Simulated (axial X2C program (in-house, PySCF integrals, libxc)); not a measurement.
# All-electron X2C curves of TaTe, part 2 of 2

Computed with an in-house X2C program for linear molecules on PySCF integrals; all-electron X2C, Ta dyall-cv3z, Te dyall-cv3z.

**9. PBE0, 2c**

State followed: Ω = 3/2 (excess of +ω over −ω: ω = 1/2, ω = -3/2, ω = 5/2). The scan is laid around 2.482 Å, a first estimate of the minimum, and this SCF restarts from the orbitals of the search.

The SCF at the reference distance of 2.482 Å:

```text
two-component X2C + atomic mean field  PBE0
basis functions 309  fitting functions 1535  grid points 5802
iter        total energy     max residual
   1     -22389.288376319     1.03e+01
   2     -22394.088858919     4.90e-02
   3     -22393.947580913     9.36e-02
   4     -22394.147166758     2.48e-02
   5     -22394.163678420     1.49e-02
   6     -22394.168387945     4.53e-03
   7     -22394.169163853     8.71e-04
   8     -22394.169180407     1.68e-04
   9     -22394.169181907     5.00e-05
  10     -22394.169182289     4.49e-05
  11     -22394.169182432     7.79e-06
  12     -22394.169182446     3.36e-06
  13     -22394.169182449     1.49e-06
  14     -22394.169182450     6.42e-07
converged
one-electron -32333.44621740  Coulomb 9645.19265052  exact exchange -122.54656650  xc functional -375.30716413  nuclear repulsion 809.32985200  atomic mean-field constant -17.39173693
```

Along the bond, energies from the lowest point:

```csv
R (Å),E (eV),μ (D),HOMO (eV),LUMO (eV),iterations
2.159,1.4456,-3.58,-4.65,-2.21,15
2.259,0.5894,-3.88,-4.77,-2.33,15
2.333,0.2285,-4.10,-4.87,-2.45,14
2.408,0.0467,-4.31,-4.97,-2.58,13
2.482,0.0000,-4.52,-5.07,-2.70,14
2.569,0.0717,-4.73,-5.18,-2.84,15
2.656,0.2389,-4.91,-5.28,-2.96,15
2.767,0.5443,-5.09,-5.38,-3.11,16
2.904,0.9902,-5.20,-5.46,-3.26,19
3.103,1.6647,-4.99,-5.46,-3.34,24
```

Dipoles are positive if Te is the positive end.

Outer spinors at the reference distance:

```json
{"ω": "1/2", "occupied": "yes", "ε (eV)": "-27.51", "atomic character": "100% Ta f", "λ mixture": "51% σ, 49% π"}
{"ω": "3/2", "occupied": "yes", "ε (eV)": "-27.50", "atomic character": "100% Ta f", "λ mixture": "65% π, 35% δ"}
{"ω": "-1/2", "occupied": "yes", "ε (eV)": "-27.48", "atomic character": "100% Ta f", "λ mixture": "62% σ, 38% π"}
{"ω": "5/2", "occupied": "yes", "ε (eV)": "-27.42", "atomic character": "100% Ta f", "λ mixture": "78% δ, 22% φ"}
{"ω": "-3/2", "occupied": "yes", "ε (eV)": "-27.42", "atomic character": "100% Ta f", "λ mixture": "74% π, 26% δ"}
{"ω": "7/2", "occupied": "yes", "ε (eV)": "-27.35", "atomic character": "100% Ta f", "λ mixture": "100% φ"}
{"ω": "-5/2", "occupied": "yes", "ε (eV)": "-27.32", "atomic character": "100% Ta f", "λ mixture": "86% δ, 14% φ"}
{"ω": "-7/2", "occupied": "yes", "ε (eV)": "-27.04", "atomic character": "100% Ta f", "λ mixture": "100% φ"}
{"ω": "-1/2", "occupied": "yes", "ε (eV)": "-16.03", "atomic character": "68% Te s, 10% Ta d, 10% Ta p", "λ mixture": "100% σ"}
{"ω": "1/2", "occupied": "yes", "ε (eV)": "-15.75", "atomic character": "66% Te s, 11% Ta d, 10% Ta p", "λ mixture": "100% σ"}
{"ω": "1/2", "occupied": "yes", "ε (eV)": "-7.82", "atomic character": "61% Te p, 21% Ta s, 9% Ta d", "λ mixture": "95% σ, 5% π"}
{"ω": "-1/2", "occupied": "yes", "ε (eV)": "-7.55", "atomic character": "68% Te p, 13% Ta s, 12% Ta d", "λ mixture": "94% σ, 6% π"}
{"ω": "1/2", "occupied": "yes", "ε (eV)": "-6.67", "atomic character": "66% Te p, 19% Ta d, 5% Ta f", "λ mixture": "95% π, 5% σ"}
{"ω": "-1/2", "occupied": "yes", "ε (eV)": "-6.65", "atomic character": "54% Te p, 34% Ta d, 5% Ta p", "λ mixture": "94% π, 6% σ"}
{"ω": "3/2", "occupied": "yes", "ε (eV)": "-6.28", "atomic character": "50% Te p, 39% Ta d, 4% Ta p", "λ mixture": "100% π"}
{"ω": "-3/2", "occupied": "yes", "ε (eV)": "-6.25", "atomic character": "64% Te p, 24% Ta d, 5% Ta f", "λ mixture": "97% π, 3% δ"}
{"ω": "1/2", "occupied": "yes", "ε (eV)": "-6.19", "atomic character": "46% Ta d, 43% Ta s, 4% Te p", "λ mixture": "99% σ, 1% π"}
{"ω": "-3/2", "occupied": "yes", "ε (eV)": "-5.52", "atomic character": "96% Ta d, 3% Te p", "λ mixture": "96% δ, 4% π"}
{"ω": "5/2", "occupied": "yes", "ε (eV)": "-5.07", "atomic character": "99% Ta d", "λ mixture": "100% δ"}
{"ω": "-1/2", "occupied": "no", "ε (eV)": "-2.70", "atomic character": "53% Ta d, 28% Ta p, 14% Te p", "λ mixture": "96% π, 4% σ"}
{"ω": "-1/2", "occupied": "no", "ε (eV)": "-2.58", "atomic character": "60% Ta s, 25% Ta p, 6% Ta d", "λ mixture": "97% σ, 3% π"}
{"ω": "3/2", "occupied": "no", "ε (eV)": "-2.42", "atomic character": "50% Ta d, 26% Ta p, 17% Te p", "λ mixture": "99% π, 1% δ"}
{"ω": "1/2", "occupied": "no", "ε (eV)": "-2.42", "atomic character": "45% Ta p, 27% Ta d, 16% Te p", "λ mixture": "97% σ, 3% π"}
```

PBE0 fields in the half plane through the axis: z from -2.4 to 4.8 Å across, distance from the axis 0.15 to 2.25 Å upwards; Ta lies at z = 0 and Te at z = 2.482 Å; the ELF is damped to zero where the density is low.

log10 density (e/bohr³). Ten even steps from '0' (-4.14 ) to '9' (1.79 ):
```
0001122222222222222211000
0011222333222233332221100
0112233333333333333322110
0112333444433444444333211
1122334454444444554443221
1123345665544455555443321
1223456777655556776544321
1223456898655567987544322
```

ELF. Ten even steps from ' ' (0.00 ) to '@' (0.78 ):
```
      ..::==++++++==--::::::--==++++==--::..      
    ..::==++******++==----++**########**==--..    
    ..::==++**##****====++##%%%%@@@@@@%%##++--..  
    ..::::--++****++--==**%%@@@@@@@@@@@@@@##++::  
    ......::--++**==::--##@@%%##****%%@@@@%%**--..
    ........==##%%**--::##%%++------==##@@@@##++::
  ........==##++==++**--****::##@@@@====@@@@%%**::
........--####**--****==**++--@@@@::%%--%%@@%%**--
```

Re = 2.475 Å, ωe = 258.9 cm⁻¹, ωexe = 0.394 cm⁻¹, Be = 0.03638 cm⁻¹, De = 3.60 eV, μ = -4.50 D.

**10. HF, 2c**

The SCF at the reference distance of 2.482 Å:

```text
two-component X2C + atomic mean field  HF
basis functions 309  fitting functions 1535  grid points 5802
iter        total energy     max residual
   1     -22386.501717819     5.83e-01
   2     -22386.562935188     2.40e-02
   3     -22386.565903449     2.56e-02
   4     -22386.568893890     1.90e-03
   5     -22386.569384444     1.89e-03
   6     -22386.569620173     1.18e-03
   7     -22386.569821960     6.63e-04
   8     -22386.569981309     5.37e-04
   9     -22386.570091367     3.06e-04
  10     -22386.570125349     1.40e-04
  11     -22386.570130303     8.71e-05
  12     -22386.570132044     6.21e-05
  13     -22386.570132743     4.33e-05
  14     -22386.570132986     3.90e-05
  15     -22386.570133399     2.59e-05
  16     -22386.570133647     1.09e-05
  17     -22386.570133703     7.45e-06
  18     -22386.570133721     5.52e-06
  19     -22386.570133734     4.32e-06
  20     -22386.570133748     2.79e-06
  21     -22386.570133754     1.99e-06
  22     -22386.570133756     1.41e-06
converged
one-electron -32334.73161040  Coulomb 9646.71914479  exact exchange -490.49578320  xc functional 0.00000000  nuclear repulsion 809.32985200  atomic mean-field constant -17.39173693
```

No constants are quoted: the dipole of the solution doesn't run smoothly along the scan, a sign that its character may change, so the fit is set aside.

**11. LDA, 2c**

The SCF at the reference distance of 2.482 Å:

```text
two-component X2C + atomic mean field  LDA
basis functions 309  fitting functions 1535  grid points 5802
iter        total energy     max residual
   1     -22378.397617554     1.34e+00
   2     -22378.413272546     2.19e-02
   3     -22378.234158730     6.32e-02
   4     -22378.311371770     5.85e-02
   5     -22378.425725476     6.58e-03
   6     -22378.425850970     6.36e-03
   7     -22378.426935156     2.43e-03
   8     -22378.427156990     2.65e-04
   9     -22378.427158860     1.15e-04
  10     -22378.427159250     2.75e-05
  11     -22378.427159268     1.03e-05
  12     -22378.427159274     1.11e-06
  13     -22378.427159274     2.12e-07
converged
one-electron -32330.43975616  Coulomb 9641.93775024  exact exchange 0.00000000  xc functional -481.86326842  nuclear repulsion 809.32985200  atomic mean-field constant -17.39173693
```

Re = 2.453 Å, ωe = 260.8 cm⁻¹, ωexe = 0.405 cm⁻¹, Be = 0.03704 cm⁻¹, De = 4.52 eV, μ = -3.30 D.

**12. MP2 and beyond, 2c**

Correlated methods: 11 electrons correlated (frozen shells, counted by type: Ta 5 s, 4 p, 2 d, 1 f; Te 4 s, 3 p, 2 d), 365 virtual spinors in MP2, 110 natural virtuals in coupled cluster.

Output of the correlated part at 2.482 Å:

```text
correlated 11  virtual 365  natural virtual 110  E(MP2) -0.221697827  MP2 remainder -0.006095475
iter   CCSD correlation   residual
   1     -0.217235818   1.82e-01
   2     -0.225819175   1.04e-01
   3     -0.230639566   4.81e-02
   4     -0.231654089   2.29e-02
   5     -0.232112077   1.13e-02
   6     -0.232246493   5.69e-03
   7     -0.232294982   3.06e-03
   8     -0.232330698   1.40e-03
   9     -0.232321771   7.24e-04
  10     -0.232327502   3.75e-04
  11     -0.232320132   1.96e-04
  12     -0.232320577   1.01e-04
  13     -0.232319502   5.48e-05
  14     -0.232318845   2.96e-05
  15     -0.232318695   1.63e-05
  16     -0.232318419   9.36e-06
  17     -0.232318311   5.16e-06
  18     -0.232318248   3.37e-06
  19     -0.232318161   2.05e-06
  20     -0.232318175   1.09e-06
(T) -0.017385891  T1 0.0642  D1 0.1121  max T2 0.083
```

MP2: No constants are quoted: the dipole of the HF reference doesn't run smoothly along the scan, a sign that its character may change, so the fit is set aside.

CCSD: No constants are quoted: the dipole of the HF reference doesn't run smoothly along the scan, a sign that its character may change, so the fit is set aside.

CCSD(T): No constants are quoted: the dipole of the HF reference doesn't run smoothly along the scan, a sign that its character may change, so the fit is set aside.

**13. A higher determinant, 2c**

State: Ω = 3/2 (excess of +ω over −ω: ω = 3/2).

Output at the reference distance:

```text
two-component X2C + atomic mean field  PBE0
basis functions 309  fitting functions 1535  grid points 5802
iter        total energy     max residual
   1     -22389.163393873     1.04e+01
   2     -22394.068881075     5.33e-02
   3     -22393.793935902     1.26e-01
   4     -22394.121464301     3.35e-02
   5     -22394.156563971     1.77e-02
   6     -22394.163113452     6.22e-03
   7     -22394.164837867     1.15e-03
   8     -22394.164875067     3.67e-04
   9     -22394.164883943     1.87e-04
  10     -22394.164893269     1.29e-04
  11     -22394.164903776     8.67e-05
  12     -22394.164913962     5.17e-05
  13     -22394.164918714     1.65e-05
  14     -22394.164919260     8.53e-06
  15     -22394.164919314     3.65e-06
  16     -22394.164919319     1.88e-06
  17     -22394.164919320     9.03e-07
converged
one-electron -32329.43429123  Coulomb 9641.05495023  exact exchange -122.50934916  xc functional -375.21434423  nuclear repulsion 809.32985200  atomic mean-field constant -17.39173693
```

```csv
R (Å),E above the lowest PBE0 point (eV)
2.159,1.397
2.259,0.592
2.333,0.271
2.408,0.127
2.482,0.116
2.569,0.222
2.656,0.341
2.767,0.586
2.904,0.941
```

No constants are quoted: the dipole of the solution doesn't run smoothly along the scan, a sign that its character may change, so the fit is set aside.

**14. The 2c curves together**

Energy (eV) of the followed determinant, 2c, from each level's lowest point:

```csv
R (Å),PBE0,HF (dipole not smooth),MP2 (HF's dipole not smooth),CCSD (HF's dipole not smooth),CCSD(T) (HF's dipole not smooth),LDA
2.159,1.446,1.857,1.601,n/a,n/a,1.234
2.259,0.589,0.839,0.678,0.737,0.760,0.464
2.333,0.228,0.379,0.278,0.316,0.332,0.154
2.408,0.047,0.114,0.067,0.085,0.093,0.014
2.482,0.000,0.000,0.000,0.000,0.000,0.000
2.569,0.072,0.009,0.061,0.037,0.028,0.101
2.656,0.239,0.037,0.787,0.268,0.297,0.289
2.767,0.544,0.099,1.099,0.572,0.620,0.611
2.904,0.990,0.245,1.422,n/a,n/a,1.068
3.103,1.665,0.554,1.883,n/a,n/a,1.755
```

The whole job took 16 min on 1 thread of Arm Neoverse V1, shared host; peak memory 1.2 GiB.

**15. Constants**

What follows sums up all 2 parts.

Lowest determinant that the search found at its distance, spin-free: M_S = 3/2, Λ = 0 (beyond closed shells: σα, δ+α, δ-α).

Lowest determinant that the search found at its distance, 2c: Ω = 3/2 (excess of +ω over −ω: ω = 1/2, ω = -3/2, ω = 5/2).

```csv
Hamiltonian,level,Re (Å),ωe (cm⁻¹),De (eV),μ (D)
spin-free,PBE0,2.472,261.5,4.10,-4.55
spin-free,LDA,2.450,263.3,5.18,-3.34
2c,PBE0,2.475,258.9,3.60,-4.50
2c,LDA,2.453,260.8,4.52,-3.30
```

Dipoles are positive if Te is the positive end. No constants: spin-free HF (the dipole of the solution doesn't run smoothly along the scan, a sign that its character may change, so the fit is set aside); spin-free MP2 (the dipole of the HF reference doesn't run smoothly along the scan, a sign that its character may change, so the fit is set aside); spin-free CCSD (the dipole of the HF reference doesn't run smoothly along the scan, a sign that its character may change, so the fit is set aside); spin-free CCSD(T) (the dipole of the HF reference doesn't run smoothly along the scan, a sign that its character may change, so the fit is set aside); 2c HF (the dipole of the solution doesn't run smoothly along the scan, a sign that its character may change, so the fit is set aside); 2c MP2 (the dipole of the HF reference doesn't run smoothly along the scan, a sign that its character may change, so the fit is set aside); 2c CCSD (the dipole of the HF reference doesn't run smoothly along the scan, a sign that its character may change, so the fit is set aside); 2c CCSD(T) (the dipole of the HF reference doesn't run smoothly along the scan, a sign that its character may change, so the fit is set aside).

Time per point (s) on 1 thread of Arm Neoverse V1, shared host (2c runs); the times are rough: PBE0 4.6, LDA 1.1.

In words: At PBE0, going from spin-free to two-component changes Re by +3 mÅ, ωe by -1.0 %; the spin-free picture holds up (part of it comes from the scalar share of the two-electron terms). It costs about 1.8 times the time. De moves by -0.50 eV; both De rest on single-determinant atoms, which can miss part of an open shell's spin–orbit lowering.

De refers to Ta + Te, each in the lowest determinant found, which need not be this curve's own limit. Each curve is one determinant whose occupation by symmetry is held fixed; it was picked as the lowest of a PBE0 search that is not exhaustive. Dissociation energies refer to the lowest single-determinant-based atoms at the same level and basis. Density functionals use the spin component along the axis (collinear). With several unpaired electrons one determinant need not be a pure state. At some level an empty orbital lies below a filled one. The spin-free determinant is spin-contaminated at some levels.
